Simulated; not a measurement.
# BaSi3: a trial structure relaxed

Aim: relax BaSi3 from this start, A15 type (Pm-3n, No. 223), and see where it ends.

Method: DFT PBE, scalar-relativistic, plane waves, PAW.

## 1. Starting point

Symmetry: Pm-3n, No. 223, cubic system. Conventional cell: a = 5.547 Å, b = 5.547 Å, c = 5.547 Å, α = 90.00°, β = 90.00°, γ = 90.00°. Ba (site symmetry m-3) is surrounded by 12 Si at 3.10 Å. Around Si (site symmetry -4m2) lie 2 Si at 2.77 Å and 4 Ba at 3.10 Å.

As a file:

```cif
data_structure
_symmetry_space_group_name_H-M 'Pm-3n'
_symmetry_Int_Tables_number 223
_cell_length_a 5.5467
_cell_length_b 5.5467
_cell_length_c 5.5467
_cell_angle_alpha 90.000
_cell_angle_beta 90.000
_cell_angle_gamma 90.000
_cell_volume 170.65
loop_
_atom_site_label
_atom_site_type_symbol
_atom_site_symmetry_multiplicity
_atom_site_Wyckoff_symbol
_atom_site_fract_x
_atom_site_fract_y
_atom_site_fract_z
_atom_site_occupancy
Ba1 Ba 2 a 0.00000 0.00000 0.00000 1
Si1 Si 6 c 0.00000 0.50000 0.25000 1
```

This is candidate A: A15 type (Pm-3n, No. 223).

## 2. Quick check of gap, pressure and forces (candidate A)

input.yaml reads:

```yaml
crystal:
  lattice:
    - [5.5467311102, 0.0, 0.0]
    - [0.0, 5.5467311102, 0.0]
    - [0.0, 0.0, 5.5467311102]
  atoms:
    - { symbol: Ba, position: [0.0, 0.0, 0.0] }
    - { symbol: Ba, position: [0.5, 0.5, 0.5] }
    - { symbol: Si, position: [0.0, 0.5, 0.25] }
    - { symbol: Si, position: [0.0, 0.5, 0.75] }
    - { symbol: Si, position: [0.25, 0.0, 0.5] }
    - { symbol: Si, position: [0.75, 0.0, 0.5] }
    - { symbol: Si, position: [0.5, 0.75, 0.0] }
    - { symbol: Si, position: [0.5, 0.25, 0.0] }
basis:
  ecutwfc: 420
kpoints:
  mp_grid: { grid: [4, 4, 4] }
hamiltonian:
  xc: pbe
scf:
  occupations: { method: gaussian, width: 0.1 }
  lower_state_search: "off"
output:
  forces: true
  stress: true
  eigenvalues: true
```

Launch:

```console
$ dft run input.yaml --threads 1 --pin off --max-ram 2560MiB --backend cpu --events-out ev --progress --plain --runs-dir out
```

Log:

```text
Warning: RAYON_NUM_THREADS=1 ignored (pool sized by the plan → 1); use --threads N
Engine: dft, aarch64-unknown-linux-gnu
Pseudopotentials: kind: paw
Pseudopotential: Ba, paw, valence charge 10, recommended cutoff 420 eV (normal), Ba.paw
Pseudopotential: Si, paw, valence charge 4, recommended cutoff 420 eV (normal), Si.paw
Functional definition: PBE
  parameter kappa = 0.804
  parameter beta = 0.06672455060314922
  exchange = pbe_x(kappa = kappa, mu = beta*pi^2/3)
  correlation = pbe_c(beta = beta)
Crystal: 8 atoms, lattice volume = 170.652 Å³
Basis set: ecut = 420 eV, 3287 PW (Γ), exchange–correlation on 80×80×80 points (8 copies of the dense FFT grid, shifted against one another)
Bands: 30, of which v1, the nominal top of the filled ones, is band 22 counted from 1 (21 counted from 0)
Symmetry: 48 space group operations
Space group: Pm-3n (ITA 223), of the structure as read, at distance tolerance 5.5e-5 Å
k-points: 10 of 64
Non-local potential: Ba, projectors of the file, l = 0: 3, l = 1: 2, l = 2: 2, l = 3: 2
Non-local potential: Si, projectors of the file, l = 0: 2, l = 1: 2, l = 2: 2
PAW form: soft (Blöchl's): semilocal exchange-correlation on the pseudo side does not see the compensation charge
PAW one-centre angular grid: Ba, 194 points (default); XC on 64 Gauss nodes
PAW one-centre angular grid: Si, 110 points (default); XC on 64 Gauss nodes
Initial density: superposition of atomic densities (neutral atoms: chi_scale 0, normalization atom), corrected by the library's trained network
Initial wavefunctions: pseudopotential atomic-orbital guess
Functional: x = pbe(κ = 0.804, μ = 0.2195149727645171), c = pbe(β = 0.06672455060314922)
SCF iter   1: F=—  HF=-15709.169373 eV  |F-HF|=—  |Δ(HF+E_count)|=         —  Δρ=2.67e-3  dr2=1.56e-2  ethr=1.77e-3  ⟨swp⟩=9.6  Hψ=1778  notcnv=0
preconditioner: auto → Kerker (q_TF=auto, 2.177 Å⁻¹)  [metal: Δε(μ)=0.122 eV  Ē_g=8.061 eV  σ=0.100 eV  W_gap=0.48  n_scr=26 (ndim 8)  ℏωp=18.0 eV  f_vac=0.000  D(μ)=3.51/eV (n_scr^D=18)]
SCF iter   2: F=—  HF=-15709.166950 eV  |F-HF|=—  |Δ(HF+E_count)|=   2.42e-3  Δρ=1.65e-3  dr2=6.42e-3  ethr=3.54e-5  ⟨swp⟩=1.2  Hψ=382  notcnv=0
SCF iter   3: F=—  HF=-15709.165455 eV  |F-HF|=—  |Δ(HF+E_count)|=   1.49e-3  Δρ=1.57e-4  dr2=2.12e-5  ethr=1.46e-5  ⟨swp⟩=2.2  Hψ=441  notcnv=0
SCF iter   4: F=—  HF=-15709.165525 eV  |F-HF|=—  |Δ(HF+E_count)|=   7.05e-5  Δρ=4.02e-5  dr2=3.03e-6  ethr=4.83e-8  ⟨swp⟩=2.1  Hψ=506  notcnv=0
SCF iter   5: F=—  HF=-15709.165526 eV  |F-HF|=—  |Δ(HF+E_count)|=   2.34e-7  Δρ=8.09e-6  dr2=1.46e-7  ethr=6.88e-9  ⟨swp⟩=2.6  Hψ=460  notcnv=0
SCF iter   6: F=-15709.165526 eV  HF=-15709.165526 eV  |F-HF|=7.73e-10  |Δ(HF+E_count)|=   1.17e-8  Δρ=1.13e-6  dr2=2.74e-9  ethr=2.27e-10  ⟨swp⟩=8.6  Hψ=1462  notcnv=0
SCF 1 converged in 6 iterations: F = -15709.165526 eV  dr2 = 2.74e-9
SCF converged after 6 iterations
Free energy (F): -15709.165526 eV
Harris-Foulkes:  -15709.165526 eV  (|F-HF|=7.73e-10)
Internal energy: -15709.147356 eV  (E = F + TS)
E sigma→0 (E₀):  -15709.156441 eV
Entropy (-TS):   -0.018169 eV (-2.271 meV/atom)
Fermi energy:    9.359675 eV
--- Per-component energies (eV) ---
  E_band       = 41.868716
  E_kinetic    = 576.198695
  E_local      = -526.056907  (includes V_loc(G=0)·N_el)
  E_nonlocal   = 271.522950
  E_hartree    = 178.306981
  E_xc         = -668.699648
  E_vxc        = -553.645011  (∫ρ·V_xc dr)
  E_paw        = -13524.631085  (= ΣΔE_a)
  E_vpaw       = -82.764197  (= ΣTr[D̂ρ^β])
  E_aug_tail   = 0.000040  (compensation charges beyond the density's cutoff)
  E_ewald      = -2015.788381
  E_smearing   = -0.018169  (= −TS)
  E_closure    = 0.000000  (closes the sum)
  Σ components = -15709.165526   (vs F -15709.165526, Δ=0.00e0)
--- Forces (eV/Å), atoms counted from 1 ---
  atom   1  Ba     0.00000000     0.00000000     0.00000000
  atom   2  Ba     0.00000000    -0.00000000     0.00000000
  atom   3  Si     0.00000000     0.00000000    -0.00000000
  atom   4  Si     0.00000000     0.00000000     0.00000000
  atom   5  Si     0.00000000     0.00000000     0.00000000
  atom   6  Si    -0.00000000    -0.00000000     0.00000000
  atom   7  Si    -0.00000000    -0.00000000     0.00000000
  atom   8  Si     0.00000000     0.00000000     0.00000000
  max |Σ_I F_I| component: 9.25e-18 eV/Å
--- Stress (GPa, compression-positive) ---
        4.653200       0.000000       0.000000
        0.000000       4.653200       0.000000
        0.000000       0.000000       4.653200
  P = ⅓ Tr σ = 4.6532 GPa (46.532 kbar)
--- Band table (eV; the first three rows and the last of 10) ---
  k-point 0: bands = ["-17.2937", "-17.2439", "-3.2773", "-3.2773", "-3.2773", "-2.8629", "-2.8629", "-2.8629", "-0.8893", "1.2529", "1.2529", "4.7111", "4.7111", "4.7111", "5.7130", "5.7130", "7.1328", "7.2570", "7.2570", "7.2570", "7.4696", "7.4696", "7.4696", "10.4506", "10.4506", "10.4507", "11.5280", "11.5280", "11.5280", "13.6957"]
  k-point 1: bands = ["-17.2850", "-17.2497", "-3.3982", "-3.2102", "-3.2102", "-3.1736", "-2.9154", "-2.9154", "-0.2530", "1.4200", "1.5284", "3.4946", "4.4520", "4.4520", "5.4411", "6.0408", "6.4580", "6.4580", "7.7288", "8.1185", "8.5931", "8.9502", "8.9502", "9.5956", "9.6279", "10.7413", "10.7413", "11.6671", "11.6671", "13.5654"]
  k-point 2: bands = ["-17.2658", "-17.2658", "-3.4565", "-3.4565", "-3.0645", "-3.0645", "-3.0467", "-3.0467", "0.8704", "0.8704", "2.3014", "2.3014", "4.2321", "4.2321", "5.9808", "5.9808", "6.1680", "6.1680", "8.2938", "8.2938", "8.4864", "8.4864", "10.2596", "10.2596", "10.8980", "10.8980", "11.1784", "11.1784", "11.9568", "11.9568"]
  k-point 9: bands = ["-17.2598", "-17.2598", "-3.3339", "-3.3339", "-3.3339", "-3.3339", "-3.3339", "-3.3339", "2.4796", "2.4796", "2.4796", "2.4796", "2.4796", "2.4796", "6.2603", "6.2603", "9.2570", "9.2570", "9.2570", "9.2570", "9.6366", "9.6366", "9.6366", "9.6366", "9.6366", "9.6366", "10.0330", "10.0330", "10.0330", "10.0330"]
```

Run time: 3.1 s. Hardware: 1 thread of Arm Neoverse V2, shared host; peak memory 0.38 GiB.

The probe gives pressure 4.7 GPa, largest force 0.00 eV/Å, gap on this mesh none (metal). Stress or forces are large, so a loose relaxation on a coarse mesh comes first.

## 3. Rough relaxation on the coarse mesh (candidate A)

Edit input.yaml of step 2 so:

```diff
@@ -27 +27,6 @@
   eigenvalues: true
+relax:
+  adjacent_minimum: "off"
+  f_tol: 0.04
+  max_steps: 70
+  cell: { stress_tol: 0.4 }
```

Launch:

```console
$ dft run input.yaml --threads 1 --pin off --max-ram 2560MiB --backend cpu --events-out ev --progress --plain --runs-dir out
```

Log:

```text
Warning: RAYON_NUM_THREADS=1 ignored (pool sized by the plan → 1); use --threads N
Engine: dft, aarch64-unknown-linux-gnu
Pseudopotentials: kind: paw
Pseudopotential: Ba, paw, valence charge 10, recommended cutoff 420 eV (normal), Ba.paw
Pseudopotential: Si, paw, valence charge 4, recommended cutoff 420 eV (normal), Si.paw
Functional definition: PBE
  parameter kappa = 0.804
  parameter beta = 0.06672455060314922
  exchange = pbe_x(kappa = kappa, mu = beta*pi^2/3)
  correlation = pbe_c(beta = beta)
Crystal: 8 atoms, lattice volume = 170.652 Å³
Basis set: ecut = 420 eV, 3287 PW (Γ), exchange–correlation on 80×80×80 points (8 copies of the dense FFT grid, shifted against one another)
Bands: 30, of which v1, the nominal top of the filled ones, is band 22 counted from 1 (21 counted from 0)
Symmetry: 48 space group operations
Space group: Pm-3n (ITA 223), of the structure as read, at distance tolerance 5.5e-5 Å
k-points: 10 of 64
Non-local potential: Ba, projectors of the file, l = 0: 3, l = 1: 2, l = 2: 2, l = 3: 2
Non-local potential: Si, projectors of the file, l = 0: 2, l = 1: 2, l = 2: 2
PAW form: soft (Blöchl's): semilocal exchange-correlation on the pseudo side does not see the compensation charge
PAW one-centre angular grid: Ba, 194 points (default); XC on 64 Gauss nodes
PAW one-centre angular grid: Si, 110 points (default); XC on 64 Gauss nodes
Initial density: superposition of atomic densities (neutral atoms: chi_scale 0, normalization atom), corrected by the library's trained network
Initial wavefunctions: pseudopotential atomic-orbital guess
Functional: x = pbe(κ = 0.804, μ = 0.2195149727645171), c = pbe(β = 0.06672455060314922)
SCF iter   1: F=—  HF=-15709.169373 eV  |F-HF|=—  |Δ(HF+E_count)|=         —  Δρ=2.67e-3  dr2=1.56e-2  ethr=1.77e-3  ⟨swp⟩=9.6  Hψ=1778  notcnv=0
preconditioner: auto → Kerker (q_TF=auto, 2.177 Å⁻¹)  [metal: Δε(μ)=0.122 eV  Ē_g=8.061 eV  σ=0.100 eV  W_gap=0.48  n_scr=26 (ndim 8)  ℏωp=18.0 eV  f_vac=0.000  D(μ)=3.51/eV (n_scr^D=18)]
SCF iter   2: F=—  HF=-15709.166950 eV  |F-HF|=—  |Δ(HF+E_count)|=   2.42e-3  Δρ=1.65e-3  dr2=6.42e-3  ethr=3.54e-5  ⟨swp⟩=1.2  Hψ=382  notcnv=0
SCF iter   3: F=—  HF=-15709.165455 eV  |F-HF|=—  |Δ(HF+E_count)|=   1.49e-3  Δρ=1.57e-4  dr2=2.12e-5  ethr=1.46e-5  ⟨swp⟩=2.2  Hψ=441  notcnv=0
SCF iter   4: F=—  HF=-15709.165525 eV  |F-HF|=—  |Δ(HF+E_count)|=   7.05e-5  Δρ=4.02e-5  dr2=3.03e-6  ethr=4.83e-8  ⟨swp⟩=2.1  Hψ=506  notcnv=0
SCF iter   5: F=—  HF=-15709.165526 eV  |F-HF|=—  |Δ(HF+E_count)|=   2.34e-7  Δρ=8.09e-6  dr2=1.46e-7  ethr=6.88e-9  ⟨swp⟩=2.6  Hψ=460  notcnv=0
SCF iter   6: F=-15709.165526 eV  HF=-15709.165526 eV  |F-HF|=7.73e-10  |Δ(HF+E_count)|=   1.17e-8  Δρ=1.13e-6  dr2=2.74e-9  ethr=2.27e-10  ⟨swp⟩=8.6  Hψ=1462  notcnv=0
SCF 1 converged in 6 iterations: F = -15709.165526 eV  dr2 = 2.74e-9
relax step   1: F+E_penalty+E_count = -15709.16552550 eV  Δ(F+E_penalty+E_count) = +0.000e0 eV  max|allowed force component| = 3.469e-17 eV/Å  Δτ_max = 0.0000 Å  P = +4.653 GPa  Ω = 170.652 Å³  (6 SCF iters, dr2 threshold 1.00e-7 eV, accepted)
Crystal: 8 atoms, lattice volume = 192.089 Å³
Basis set: ecut = 420 eV, 3743 PW (Γ), exchange–correlation on 80×80×80 points (8 copies of the dense FFT grid, shifted against one another)
Initial density: handed on by an earlier stage of this run
Initial wavefunctions: those handed on with the density
iter 1 solved again at ethr=7.60e-5 eV; its pass at ethr=3.10e-3 eV (dr2=3.34e-2 eV) is discarded
SCF iter   1: F=—  HF=-15709.359876 eV  |F-HF|=—  |Δ(HF+E_count)|=         —  Δρ=3.40e-3  dr2=3.57e-2  ethr=7.60e-5  ⟨swp⟩=2.0  Hψ=1991  notcnv=0
preconditioner: auto → Resta (q_TF=auto, 2.134 Å⁻¹)  ε∞=5.8  [insulator: Δε(μ)=0.139 eV  Ē_g=7.750 eV  σ=0.100 eV  W_gap=0.67  n_scr=26 (ndim 8)  ℏωp=16.9 eV  f_vac=0.000  D(μ)=2.63/eV (n_scr^D=18)  ε∞_Penn≈5.8]
SCF iter   2: F=—  HF=-15709.351974 eV  |F-HF|=—  |Δ(HF+E_count)|=   7.90e-3  Δρ=2.05e-3  dr2=1.30e-2  ethr=7.60e-5  ⟨swp⟩=1.1  Hψ=301  notcnv=0
SCF iter   3: F=—  HF=-15709.348211 eV  |F-HF|=—  |Δ(HF+E_count)|=   3.76e-3  Δρ=1.99e-4  dr2=7.98e-5  ethr=2.96e-5  ⟨swp⟩=2.1  Hψ=444  notcnv=0
SCF iter   4: F=—  HF=-15709.348297 eV  |F-HF|=—  |Δ(HF+E_count)|=   8.61e-5  Δρ=5.11e-5  dr2=1.05e-5  ethr=1.81e-7  ⟨swp⟩=2.0  Hψ=522  notcnv=0
SCF iter   5: F=-15709.348295 eV  HF=-15709.348295 eV  |F-HF|=1.35e-7  |Δ(HF+E_count)|=   2.37e-6  Δρ=1.00e-5  dr2=3.76e-7  ethr=1.82e-9  ⟨swp⟩=7.1  Hψ=1830  notcnv=0
SCF 2 converged in 5 iterations: F = -15709.348295 eV  dr2 = 3.76e-7
relax step   2: F+E_penalty+E_count = -15709.34829492 eV  Δ(F+E_penalty+E_count) = -1.828e-1 eV  max|allowed force component| = 1.570e-16 eV/Å  Δτ_max = 0.0000 Å  P = -1.325 GPa  Ω = 192.089 Å³  energy of the carried Pulay correction = -1.951e-3 eV  (5 SCF iters, dr2 threshold 8.00e-7 eV, accepted)
Crystal: 8 atoms, lattice volume = 186.887 Å³
iter 1 solved again at ethr=3.96e-6 eV; its pass at ethr=3.10e-3 eV (dr2=1.74e-3 eV) is discarded
SCF iter   1: F=—  HF=-15709.373818 eV  |F-HF|=—  |Δ(HF+E_count)|=         —  Δρ=7.38e-4  dr2=1.80e-3  ethr=3.96e-6  ⟨swp⟩=1.5  Hψ=1797  notcnv=0
preconditioner: auto → Kerker (q_TF=auto, 2.144 Å⁻¹)  [metal: Δε(μ)=0.091 eV  Ē_g=7.830 eV  σ=0.100 eV  W_gap=0.48  n_scr=26 (ndim 8)  ℏωp=17.2 eV  f_vac=0.000  D(μ)=3.33/eV (n_scr^D=18)]
SCF iter   2: F=—  HF=-15709.373468 eV  |F-HF|=—  |Δ(HF+E_count)|=   3.50e-4  Δρ=4.81e-4  dr2=8.07e-4  ethr=3.96e-6  ⟨swp⟩=1.0  Hψ=300  notcnv=0
SCF iter   3: F=—  HF=-15709.373203 eV  |F-HF|=—  |Δ(HF+E_count)|=   2.65e-4  Δρ=5.22e-5  dr2=4.79e-6  ethr=1.83e-6  ⟨swp⟩=2.0  Hψ=440  notcnv=0
SCF iter   4: F=—  HF=-15709.373287 eV  |F-HF|=—  |Δ(HF+E_count)|=   8.43e-5  Δρ=1.30e-5  dr2=6.76e-7  ethr=1.82e-9  ⟨swp⟩=8.9  Hψ=1709  notcnv=0
SCF iter   5: F=-15709.373287 eV  HF=-15709.373287 eV  |F-HF|=9.50e-10  |Δ(HF+E_count)|=   1.57e-7  Δρ=1.94e-6  dr2=6.85e-9  ethr=1.54e-9  ⟨swp⟩=3.0  Hψ=1222  notcnv=0
SCF 3 converged in 5 iterations: F = -15709.373287 eV  dr2 = 6.85e-9
relax step   3: F+E_penalty+E_count = -15709.37328685 eV  Δ(F+E_penalty+E_count) = -2.499e-2 eV  max|allowed force component| = 1.113e-16 eV/Å  Δτ_max = 0.0000 Å  P = -0.163 GPa  Ω = 186.887 Å³  energy of the carried Pulay correction = -1.499e-3 eV  (5 SCF iters, dr2 threshold 8.00e-7 eV, accepted)
Initial wavefunctions: pseudopotential atomic-orbital guess (no wavefunctions were taken with the density)
iter 1 solved again at ethr=4.72e-8 eV; its pass at ethr=3.10e-3 eV (dr2=2.08e-5 eV) is discarded
SCF iter   1: F=—  HF=-15709.375643 eV  |F-HF|=—  |Δ(HF+E_count)|=         —  Δρ=4.94e-5  dr2=4.20e-7  ethr=4.72e-8  ⟨swp⟩=3.3  Hψ=2646  notcnv=0
preconditioner: auto → Resta (q_TF=auto, 2.144 Å⁻¹)  ε∞=5.8  [insulator: Δε(μ)=0.097 eV  Ē_g=7.825 eV  σ=0.100 eV  W_gap=0.51  n_scr=26 (ndim 8)  ℏωp=17.2 eV  f_vac=0.000  D(μ)=3.30/eV (n_scr^D=18)  ε∞_Penn≈5.8]
SCF iter   2: F=—  HF=-15709.375737 eV  |F-HF|=—  |Δ(HF+E_count)|=   9.36e-5  Δρ=2.64e-5  dr2=1.20e-7  ethr=9.54e-10  ⟨swp⟩=2.0  Hψ=476  notcnv=0
SCF iter   3: F=-15709.375739 eV  HF=-15709.375739 eV  |F-HF|=6.73e-10  |Δ(HF+E_count)|=   2.55e-6  Δρ=6.39e-7  dr2=2.75e-10  ethr=1.16e-11  ⟨swp⟩=4.8  Hψ=1509  notcnv=0
SCF 4 converged in 3 iterations: F = -15709.375739 eV  dr2 = 2.75e-10
relax step   4: F+E_penalty+E_count = -15709.37573907 eV  Δ(F+E_penalty+E_count) = -2.452e-3 eV  max|allowed force component| = 1.859e-16 eV/Å  Δτ_max = 0.0000 Å  P = -0.143 GPa  Ω = 186.887 Å³  stress off target by 1.43e-1 GPa  SCF on the basis re-selected at this cell (its energy is not comparable with the rows above)  (3 SCF iters)
basis re-selected at this cell: Δ(F+E_penalty+E_count) = -2.452e-3 eV, ΔP = +0.020 GPa vs the last step (what re-selecting the basis moved, of the pressure what is left beyond the Pulay correction that the steps carried, after the strain that the cell walked since its last selection, with what the two solves' SCF thresholds leave and, on support functions, any second-order correction that the steps lacked; it is no measure of the basis error at this ecutwfc). This SCF's stress stands 1.43e-1 GPa from its target on what of the cell is left free (relax.cell.stress_tol is 4.00e-1 GPa) and its largest allowed force component is 1.86e-16 eV/Å (relax.f_tol is 4.00e-2 eV/Å): within both
SCF converged after 3 iterations
Free energy (F): -15709.375739 eV
Harris-Foulkes:  -15709.375739 eV  (|F-HF|=6.73e-10)
Internal energy: -15709.359261 eV  (E = F + TS)
E sigma→0 (E₀):  -15709.367500 eV
Entropy (-TS):   -0.016478 eV (-2.060 meV/atom)
Fermi energy:    8.233674 eV
--- Per-component energies (eV) ---
  E_band       = -2.509596
  E_kinetic    = 565.590318
  E_local      = -594.284062  (includes V_loc(G=0)·N_el)
  E_nonlocal   = 269.912097
  E_hartree    = 192.614762
  E_xc         = -663.789301
  E_vxc        = -546.943034  (∫ρ·V_xc dr)
  E_paw        = -13523.762609  (= ΣΔE_a)
  E_vpaw       = -82.014399  (= ΣTr[D̂ρ^β])
  E_aug_tail   = 0.000039  (compensation charges beyond the density's cutoff)
  E_ewald      = -1955.640505
  E_smearing   = -0.016478  (= −TS)
  E_closure    = 0.000000  (closes the sum)
  Σ components = -15709.375739   (vs F -15709.375739, Δ=0.00e0)
--- Forces (eV/Å), atoms counted from 1 ---
  atom   1  Ba     0.00000000     0.00000000    -0.00000000
  atom   2  Ba     0.00000000    -0.00000000     0.00000000
  atom   3  Si    -0.00000000     0.00000000    -0.00000000
  atom   4  Si     0.00000000    -0.00000000     0.00000000
  atom   5  Si     0.00000000     0.00000000    -0.00000000
  atom   6  Si     0.00000000    -0.00000000     0.00000000
  atom   7  Si     0.00000000     0.00000000    -0.00000000
  atom   8  Si    -0.00000000    -0.00000000     0.00000000
  max |Σ_I F_I| component: 7.86e-17 eV/Å
--- Stress (GPa, compression-positive) ---
       -0.142663       0.000000      -0.000000
        0.000000      -0.142663       0.000000
       -0.000000       0.000000      -0.142663
  P = ⅓ Tr σ = -0.1427 GPa (-1.427 kbar)
--- Band table (eV; the first three rows and the last of 10) ---
  k-point 0: bands = ["-18.4932", "-18.4629", "-4.2762", "-4.2762", "-4.2762", "-3.9820", "-3.9820", "-3.9820", "-1.5674", "0.4619", "0.4619", "3.4137", "3.4137", "3.4137", "4.9115", "4.9115", "6.1443", "6.2865", "6.2865", "6.2865", "6.6584", "6.6584", "6.6584", "9.3510", "9.3510", "9.3510", "10.1657", "10.1657", "10.1657", "12.7503"]
  k-point 1: bands = ["-18.4879", "-18.4665", "-4.3546", "-4.2279", "-4.2279", "-4.1806", "-4.0189", "-4.0189", "-1.0693", "0.5004", "0.7140", "2.4551", "3.2343", "3.2343", "4.6537", "5.1763", "5.6104", "5.6104", "6.8992", "7.0043", "7.4829", "7.9053", "7.9053", "8.4946", "8.6367", "9.5435", "9.5435", "10.3150", "10.3150", "12.4070"]
  k-point 2: bands = ["-18.4764", "-18.4764", "-4.3864", "-4.3864", "-4.1244", "-4.1244", "-4.1108", "-4.1108", "-0.0917", "-0.0917", "1.4120", "1.4120", "3.0733", "3.0733", "5.0989", "5.0989", "5.3425", "5.3425", "7.3202", "7.3202", "7.5993", "7.5993", "8.9600", "8.9600", "9.6664", "9.6664", "9.8434", "9.8434", "10.6596", "10.6596"]
  k-point 9: bands = ["-18.4729", "-18.4729", "-4.3066", "-4.3066", "-4.3066", "-4.3066", "-4.3066", "-4.3066", "1.4081", "1.4081", "1.4081", "1.4081", "1.4081", "1.4081", "5.3360", "5.3360", "8.2856", "8.2856", "8.2856", "8.2856", "8.5716", "8.5716", "8.5716", "8.5716", "8.5716", "8.5716", "8.8967", "8.8967", "8.8967", "8.8967"]
--- Relaxed structure (3 steps of the walk, 3 accepted, 1 SCFs on fresh bases) ---
  F+E_penalty+E_count = -15709.37573907 eV   max|allowed force component| = 1.859e-16 eV/Å   (the final SCF, on the basis selected at the relaxed cell)
  cell:  # Å, volume = 186.8870 Å³
    - [5.717326929947373, -3.354327986474435e-33, -3.2740809054583e-33]
    - [-3.482723316100251e-33, 5.717326929947373, 0.0]
    - [-3.017290246206669e-33, 0.0, 5.717326929947373]
  atoms:
    - { symbol: Ba, position: [1.2170746258220776e-34, 3.8338754929313597e-35, -1.591420015933772e-35] }
    - { symbol: Ba, position: [0.5, 0.5, 0.5] }
    - { symbol: Si, position: [-7.794341214402907e-35, 0.5, 0.25] }
    - { symbol: Si, position: [-1.4738719465750273e-34, 0.5, 0.75] }
    - { symbol: Si, position: [0.25, 2.531804570803728e-35, 0.5] }
    - { symbol: Si, position: [0.75, -1.482914105756469e-34, 0.5] }
    - { symbol: Si, position: [0.5, 0.75, 2.748816391158323e-35] }
    - { symbol: Si, position: [0.5, 0.25, -1.4467454690307885e-36] }
```

Run time: 13 s. Hardware: 1 thread of Arm Neoverse V2, shared host; peak memory 0.4 GiB.

The steps of the relaxation:

| step | E - E(step 1) (eV/cell) | largest force component (eV/Å) | pressure (GPa) | volume (Å³) |
| --- | --- | --- | --- | --- |
| 1 | 0.0000 | 0.0000 | 4.65 | 170.65 |
| 2 | -0.1828 | 0.0000 | -1.32 | 192.09 |
| 3 | -0.2078 | 0.0000 | -0.16 | 186.89 |
| 4 | -0.2102 | 0.0000 | -0.14 | 186.89 |

Step 1 is the start. Step 4 repeats the geometry before it on a plane-wave basis chosen anew for that cell, so its energy need not be comparable with the rows above.

|  | before | after | change |
| --- | --- | --- | --- |
| a (Å) | 5.547 | 5.717 | +3.1 % |
| b (Å) | 5.547 | 5.717 | +3.1 % |
| c (Å) | 5.547 | 5.717 | +3.1 % |
| volume (Å³/atom) | 21.33 | 23.36 | +9.5 % |
| shortest distance (Å) | 2.773 | 2.859 | +3.1 % |
| space group (0.01 Å) | Pm-3n | Pm-3n | same |

The run keeps the 48 symmetry operations of the start, so it could not have lowered the symmetry.

(Part 1 of 2 ends here.)
